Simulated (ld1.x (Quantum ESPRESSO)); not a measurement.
# Probing ld1.x with odd inputs (I, PAW), part 2 of 2

A potential is built and tested first. Its input is then changed in one place at a time, on purpose and often against sense, to learn how the program reacts.

ld1.x (Quantum ESPRESSO) 7.5; LDA (PZ), scalar-relativistic. Step numbers count through all parts.

## Step 4: Does it scatter like the atom?

Taken from the files of the generation run. The phase is arctan(r·u′/u) with u = r·R, unwrapped, with energies in Ry. A pole is an energy at which the radial function vanishes at the test radius. The pseudo phase is shifted by a multiple of π to meet the all-electron one at the reference energy. Levels narrower than the energy grid can be missing from the poles. The last column is the largest difference on the grid between −1 and +1 Ry.

| channel | radius (bohr) | reference (Ry) | poles AE | poles PS | window around the reference with phases within 0.05 rad (Ry) | largest difference near zero (rad) |
| --- | --- | --- | --- | --- | --- | --- |
| s | 2.49 | -1.32 | -0.26 | -0.26 | below 3.1 | 0.001 |
| p | 2.49 | -0.55 | 1.16 | 1.15 | the whole range | 0.001 |

Phases (rad) along the scan:

```
E (Ry)    s AE    s PS    p AE    p PS
 -3.00   1.197   1.197   1.274   1.273
 -2.52   1.070   1.069   1.225   1.224
 -2.04   0.702   0.702   1.143   1.142
 -1.56  -0.582  -0.583   0.981   0.980
 -1.08  -1.299  -1.299   0.539   0.538
 -0.60  -1.500  -1.500  -0.571  -0.572
 -0.12  -1.594  -1.594  -1.205  -1.205
  0.36  -1.656  -1.657  -1.420  -1.421
  0.84  -1.708  -1.709  -1.524  -1.525
  1.32  -1.760  -1.762  -1.591  -1.591
  1.80  -1.821  -1.825  -1.641  -1.642
  2.28  -1.906  -1.913  -1.687  -1.688
  2.76  -2.044  -2.066  -1.734  -1.735
  3.24  -2.321  -2.399  -1.790  -1.791
  3.72  -2.971  -3.213  -1.868  -1.869
  4.20  -3.808  -4.013  -1.993  -1.994
  4.68  -4.217  -4.339  -2.244  -2.245
```

## Step 5: Cutoff and ghost test in a Bessel basis

A separate test, outside the generator: the pseudo-atom's Hamiltonian at the reference potential is diagonalised in spherical Bessel functions j_l(qr) that vanish at 20 bohr, with q² up to the cutoff.

All-electron valence levels (Ry): 5s -1.3247, 5p -0.5520. The lowest levels of each channel (Ry) by cutoff; the last column sums, over occupied levels, occupation times the distance from the level at 400 Ry. A positive value at high cutoff is not a bound level.

```
cutoff (Ry)     s #1     p #1    d #1    f #1  Σ f·Δε (mRy)
          8  -1.3243  -0.5462  0.0332  0.1163          33.1
         10  -1.3243  -0.5501  0.0281  0.1163          11.3
         12  -1.3244  -0.5514  0.0257  0.1163           3.9
         15  -1.3244  -0.5519  0.0248  0.1163           1.0
         18  -1.3246  -0.5520  0.0245  0.1163           0.5
         21  -1.3246  -0.5520  0.0245  0.1163           0.3
        400  -1.3247  -0.5520  0.0245  0.1163           0.0
```

The sum stays within 10 mRy from 12 Ry and within 1 mRy from 15 Ry. The sum leaves out empty levels, which can need more. Ghost test: no level below the all-electron spectrum of its channel (s, p, d, f tested).

## Step 6: Odd change: mixing beta=0.002

I.in

```
 &input
   title='I', zed=53., rel=1, dft='PZ', iswitch=3, beta=0.002,
   config='[Kr] 4d10 5s1.5 5p5.5',
   nld=2, rlderiv=2.50, eminld=-3.0, emaxld=5.0, deld=0.02
 /
 &inputp
   pseudotype=3, lpaw=.true., tm=.true., lloc=-2, rcloc=2.00,
   nlcc=.true., new_core_ps=.true.,
   which_augfun='PSQ', rmatch_augfun_nc=.true.,
   file_pseudopw='I.UPF', file_wfcaegen='ae.wfc', file_wfcncgen='nc.wfc', file_beta='beta', file_chi='chi', file_wfcusgen='us.wfc'
 /
4
5S  1  0   1.50   0.00  1.55  2.00  0.0
5S  1  0   0.00  -1.00  1.55  2.00  0.0
5P  2  1   5.50   0.00  1.75  2.30  0.0
5P  2  1   0.00   4.85  1.75  2.30  0.0
 &test
   configts(1)='5s1.5 5p5.5'
 /
```

Started as:

```console
$ ld1.x < I.in > I.out
```

Output in I.out (without the banner and most projector matrices):

```text
[... the first 106 lines are left out ...]

     I
     scalar relativistic calculation

     atomic number is 53.00   valence charge is  7.00
     dft = SLA  PZ   NOGX NOGC   lsd =0 sic =0 latt =0  beta=0.00 tr2=1.0E-14
     mesh =1247 r(mesh) =  99.95380 xmin = -7.00 dx = 0.01250

     n l     nl             e AE (Ry)        e PS (Ry)    De AE-PS (Ry)
     1 0     5S   1( 1.50)       -1.32467       -1.32467        0.00000
     2 1     5P   1( 5.50)       -0.55200       -0.55200        0.00000

     eps = 4.4E-15  iter =  3

     Etot =  -14220.840950 Ry,   -7110.420475 Ha, -193484.397914 eV
     Etotps =  -366.740801 Ry,    -183.370400 Ha,   -4989.762790 eV

     Ekin =      45.141246 Ry,      22.570623 Ha,     614.177946 eV
     Encl =     -80.511606 Ry,     -40.255803 Ha,   -1095.416203 eV
     Ehrt =      18.933720 Ry,       9.466860 Ha,     257.606384 eV
     Ecxc =    -350.304161 Ry,    -175.152081 Ha,   -4766.130917 eV
     (Ecc =     -34.902182 Ry,     -17.451091 Ha,    -474.868377 eV)

     ---------------------- End of pseudopotential test ----------------------
```

Wall time 1.9 s (1 thread, shared host).

The program runs through. The occupied levels of its test differ from the all-electron ones by at most 0.00000 Ry, against 0.00000 Ry before the change. Its log warns, though: "warning: convergence not achieved". Levels of the reference alone can't show what the change does to scattering or transferability.

## Step 7: Odd change: pseudo principal number of 5P raised by one

I.in

```
 &input
   title='I', zed=53., rel=1, dft='PZ', iswitch=3,
   config='[Kr] 4d10 5s1.5 5p5.5',
   nld=2, rlderiv=2.50, eminld=-3.0, emaxld=5.0, deld=0.02
 /
 &inputp
   pseudotype=3, lpaw=.true., tm=.true., lloc=-2, rcloc=2.00,
   nlcc=.true., new_core_ps=.true.,
   which_augfun='PSQ', rmatch_augfun_nc=.true.,
   file_pseudopw='I.UPF', file_wfcaegen='ae.wfc', file_wfcncgen='nc.wfc', file_beta='beta', file_chi='chi', file_wfcusgen='us.wfc'
 /
4
5S  1  0   1.50   0.00  1.55  2.00  0.0
5S  1  0   0.00  -1.00  1.55  2.00  0.0
5P  3  1   5.50   0.00  1.75  2.30  0.0
5P  2  1   0.00   4.85  1.75  2.30  0.0
 &test
   configts(1)='5s1.5 5p5.5'
 /
```

Started as:

```console
$ ld1.x < I.in > I.out
```

The output, I.out (without the banner and most projector matrices):

```text
[... the first 65 lines are left out ...]
     2 1     5P   1( 5.50)       -0.55201       -0.55202        0.00000

     eps = 2.9E-15  iter =  3

     Etot =  -14220.840022 Ry,   -7110.420011 Ha, -193484.385290 eV
     Etotps =  -366.740840 Ry,    -183.370420 Ha,   -4989.763329 eV

     Ekin =      45.141030 Ry,      22.570515 Ha,     614.175004 eV
     Encl =     -80.511435 Ry,     -40.255717 Ha,   -1095.413873 eV
     Ehrt =      18.933698 Ry,       9.466849 Ha,     257.606080 eV
     Ecxc =    -350.304134 Ry,    -175.152067 Ha,   -4766.130540 eV
     (Ecc =     -34.902135 Ry,     -17.451068 Ha,    -474.867742 eV)

     ---------------------- End of pseudopotential test ----------------------
```

Run time: 1.2 s. Hardware: 1 thread, shared host.

The program runs through. The occupied levels of its test differ from the all-electron ones by at most 0.00000 Ry, against 0.00000 Ry before the change. The energy of the pseudo-atom is unchanged too, so the change had no effect.

## Step 8: Results

The summary covers parts 1 to 2.

The unchanged input:

| quantity | value |
| --- | --- |
| cutoffs for 10 and 1 mRy, occupied levels | 12 Ry and 15 Ry |
| bound ghosts | none found |
| largest test error (AE − PS), unpolarised tests | -87 meV, for 5s2 5p2 |
| largest phase difference near zero energy, channels read | 0.001 rad |
| lowest eigenvalue of the overlap (Bessel basis) | 0.360 (s) |
| density cutoff estimated by the generator | 111 Ry |

| odd change | end |
| --- | --- |
| mixing beta=0.002 | ran through |
| pseudo principal number of 5P raised by one | ran through |

The unchanged input by itself. By total energies transferability is fair: the largest error is 87 meV on 55.8 eV, for 5s2 5p2. That test lies far up in energy; among those under 40 eV, nearer to bonding, the largest error is 23 meV. Freezing the core accounts for most of it. The potential is soft on the atom at that tolerance: the looser tolerance needs 12 Ry. The slowest occupied level is 5p: taken alone it needs 12 Ry to come within 1 mRy, against 6 Ry or less for 5s. No bound ghost shows below the valence levels. Near zero energy the phases of the channels with partial waves agree within 0.001 rad.

2 of the 2 changed inputs ran to the end; their files were not put through the further tests.
